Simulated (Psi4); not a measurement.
**InH5S (In(H2S)H3) at LC-wPBE/def2-SVP (density fitting, core potential)**

What is the electrostatic solvation energy at fixed shape (C-PCM, toluene) of InH5S (In(H2S)H3) at LC-wPBE/def2-SVP (density fitting, core potential)? 

The calculation is run with Psi4 1.11.

2 further runs of the same task are left out: 2 set aside as unsound or not needed.

## (1) The structure to begin with

InH5S has 7 atoms, charge 0, and is taken as a singlet. As SMILES, `[H][In]([H])([H])<-[SH2]`. The shape comes from GFN2-xTB, which is rough for such elements, and wasn't checked as a minimum.

Bond lengths: In1–S2 2.712 Å, S2–H3 1.332 Å, S2–H4 1.332 Å, In1–H5 1.691 Å, In1–H6 1.705 Å, In1–H7 1.691 Å. Angles: In1–S2–H3 91.0°, In1–S2–H4 90.7°, S2–In1–H5 98.1°, S2–In1–H6 91.1°, S2–In1–H7 97.7°, H3–S2–H4 92.4°, H5–In1–H6 118.3°, H5–In1–H7 120.5°, H6–In1–H7 118.3°.

## (2) A single-point energy at LC-wPBE/def2-SVP (density fitting, core potential)

Input file calc.py:

```python
import psi4

psi4.set_memory(1600000000)
psi4.set_num_threads(1)
psi4.set_output_file('run.log', False)

geom = psi4.geometry("""
0 1
In     0.25620907    -0.42464036    -2.07900109
S      0.27888578    -0.48760603     3.04640859
H      0.96207847     1.93458822     3.11591272
H     -2.17095517     0.09021553     3.09423756
H      3.41634137    -0.34243727    -2.54052890
H     -1.36230356     2.36066477    -2.10215024
H     -1.38027486    -3.13078486    -2.53487862
units bohr
symmetry c1
""")

psi4.set_options({
    'basis': 'def2-SVP',
    'reference': 'rks',
    'scf_type': 'df',
})

e, wfn = psi4.energy("lc-wpbe", return_wfn=True)
print('E =', round(e, 9))
```

Started as:

```bash
python calc.py
```

run.log:

```text
[...]
    !!!  WARNING: ECP capability is in beta. Please check occupations closely.  !!!
[...]
  Running in c1 symmetry.
[...]
  Nuclear repulsion =  114.580463974920491
[...]
  Multiplicity = 1
[...]
  Nalpha       = 21
  Nbeta        = 21
[...]
    Number of basis functions: 69
[...]
   @DF-RKS iter   1:  -591.01968517793978   -1.20688e+00   3.88278e-03 ADIIS/DIIS
[...]
   @DF-RKS iter   7:  -591.06968586985568   -2.66393e-08   7.02105e-07 DIIS
[...]
    Orbital Energies [Eh]
    ---------------------
    Doubly Occupied:
       1A    -88.317599     2A     -7.965184     3A     -5.986893
       4A     -5.982784     5A     -5.976620     6A     -4.684424
       7A     -3.129914     8A     -3.118375     9A     -3.118339
      10A     -0.952390    11A     -0.863201    12A     -0.857137
      13A     -0.856519    14A     -0.853729    15A     -0.853107
      16A     -0.615940    17A     -0.567727    18A     -0.530377
      19A     -0.425765    20A     -0.381424    21A     -0.377523
[...]
  @DF-RKS Final Energy:  -591.06968586985568
   => Energetics <=
    Nuclear Repulsion Energy =            114.5804639749204910
    One-Electron Energy =               -1115.6326924313054860
    Two-Electron Energy =                 445.5919987009359033
    DFT Exchange-Correlation Energy =     -35.6094561144066404
    Empirical Dispersion Energy =           0.0000000000000000
    VV10 Nonlocal Energy =                  0.0000000000000000
    Total Energy =                       -591.0696858698556753
[...]
 Multipole Moments:
 ------------------------------------------------------------------------------------
     Multipole            Electronic (a.u.)      Nuclear  (a.u.)        Total (a.u.)
 ------------------------------------------------------------------------------------
 L = 1.  Multiply by 2.5417464519 to convert [e a0] to [Debye]
 Dipole X            :          0.8980276           -1.1477356           -0.2497080
 Dipole Y            :         -1.3182681            1.7387936            0.4205256
 Dipole Z            :        -42.2985625           43.5021359            1.2035734
 Magnitude           :                                                    1.2991477
[...]
```

Standard output:

```text
E = -591.06968587
```

Wall time 6.9 s (1 thread of Intel Xeon Platinum 8259CL at 2.50GHz (Skylake/Cascade Lake), shared host); peak memory 0.52 GiB.

## (3) The energy at LC-wPBE/def2-SVP (density fitting, core potential, C-PCM toluene)

Input file input.dat:

```
memory 1.6 GB

molecule geom {
  0 1
  In     0.25620907    -0.42464036    -2.07900109
  S      0.27888578    -0.48760603     3.04640859
  H      0.96207847     1.93458822     3.11591272
  H     -2.17095517     0.09021553     3.09423756
  H      3.41634137    -0.34243727    -2.54052890
  H     -1.36230356     2.36066477    -2.10215024
  H     -1.38027486    -3.13078486    -2.53487862
  units au
  symmetry c1
}

set {
  basis def2-SVP
  reference rks
  scf_type df
  pcm true
}

pcm = {
  Units = Angstrom
  Medium {
    SolverType = CPCM
    Solvent = Toluene
  }
  Cavity {
    Type = GePol
    RadiiSet = UFF
    Scaling = False
    Area = 0.5
    Mode = Implicit
  }
}

result = energy("lc-wpbe")
```

Started as:

```bash
psi4 input.dat output.dat -n 1
```

output.dat:

```text
[...]
    !!!  WARNING: ECP capability is in beta. Please check occupations closely.  !!!
[...]
  Running in c1 symmetry.
[...]
  Nuclear repulsion =  114.580463974920477
[...]
  Multiplicity = 1
[...]
  Nalpha       = 21
  Nbeta        = 21
[...]
    Number of basis functions: 69
[...]
   @DF-RKS iter   1:  -591.03345738611210   -1.21374e+00   3.65613e-03 DIIS/ADIIS
[...]
   @DF-RKS iter   7:  -591.07616614684196   -2.64129e-08   6.46359e-07 DIIS
[...]
    Orbital Energies [Eh]
    ---------------------
    Doubly Occupied:
       1A    -88.303886     2A     -7.951487     3A     -5.972994
       4A     -5.968979     5A     -5.963263     6A     -4.686663
       7A     -3.131552     8A     -3.120929     9A     -3.120925
      10A     -0.937869    11A     -0.864423    12A     -0.859450
      13A     -0.858950    14A     -0.855976    15A     -0.855553
      16A     -0.599171    17A     -0.565721    18A     -0.518600
      19A     -0.417296    20A     -0.386541    21A     -0.381647
[...]
  @DF-RKS Final Energy:  -591.07616614684196
   => Energetics <=
    Nuclear Repulsion Energy =            114.5804639749204767
    One-Electron Energy =               -1115.5553736636961730
    Two-Electron Energy =                 445.5147120410150592
    DFT Exchange-Correlation Energy =     -35.6090280879502501
    Empirical Dispersion Energy =           0.0000000000000000
    VV10 Nonlocal Energy =                  0.0000000000000000
    PCM Polarization Energy =              -0.0069404111310459
    Total Energy =                       -591.0761661468419561
[...]
 Multipole Moments:
 ------------------------------------------------------------------------------------
     Multipole            Electronic (a.u.)      Nuclear  (a.u.)        Total (a.u.)
 ------------------------------------------------------------------------------------
 L = 1.  Multiply by 2.5417464519 to convert [e a0] to [Debye]
 Dipole X            :          0.8594116           -1.1477356           -0.2883240
 Dipole Y            :         -1.2532109            1.7387936            0.4855827
 Dipole Z            :        -42.1619513           43.5021359            1.3401846
 Magnitude           :                                                    1.4543094
[...]
```

It took 8.7 s on 1 thread of Intel Xeon Platinum 8259CL at 2.50GHz (Skylake/Cascade Lake), shared host; peak memory 0.53 GiB.

## (4) Outcome

Level: LC-wPBE/def2-SVP (density fitting, core potential).

| quantity | value |
| --- | --- |
| gas phase: total energy | -591.06969 Eh |
| gas phase: dipole moment | 3.30 D |
| gas phase: HOMO energy | -10.27 eV |
| gas phase: LUMO energy | 1.67 eV |
| gas phase: HOMO–LUMO gap | 11.95 eV |
| C-PCM, toluene: total energy | -591.07617 Eh |
| C-PCM, toluene: dipole moment | 3.70 D |
| C-PCM, toluene: HOMO energy | -10.39 eV |
| C-PCM, toluene: LUMO energy | 1.79 eV |
| C-PCM, toluene: HOMO–LUMO gap | 12.17 eV |
| C-PCM, toluene: solvent term in the energy | -18.2 kJ/mol |
| energy change from gas to solvent at fixed shape | -0.176 eV |

**Reading.** The solvent model (C-PCM, toluene) lowers the energy by 0.18 eV (−17.0 kJ/mol) at the same shape. It holds the electrostatic part alone, without cavity or dispersion terms.
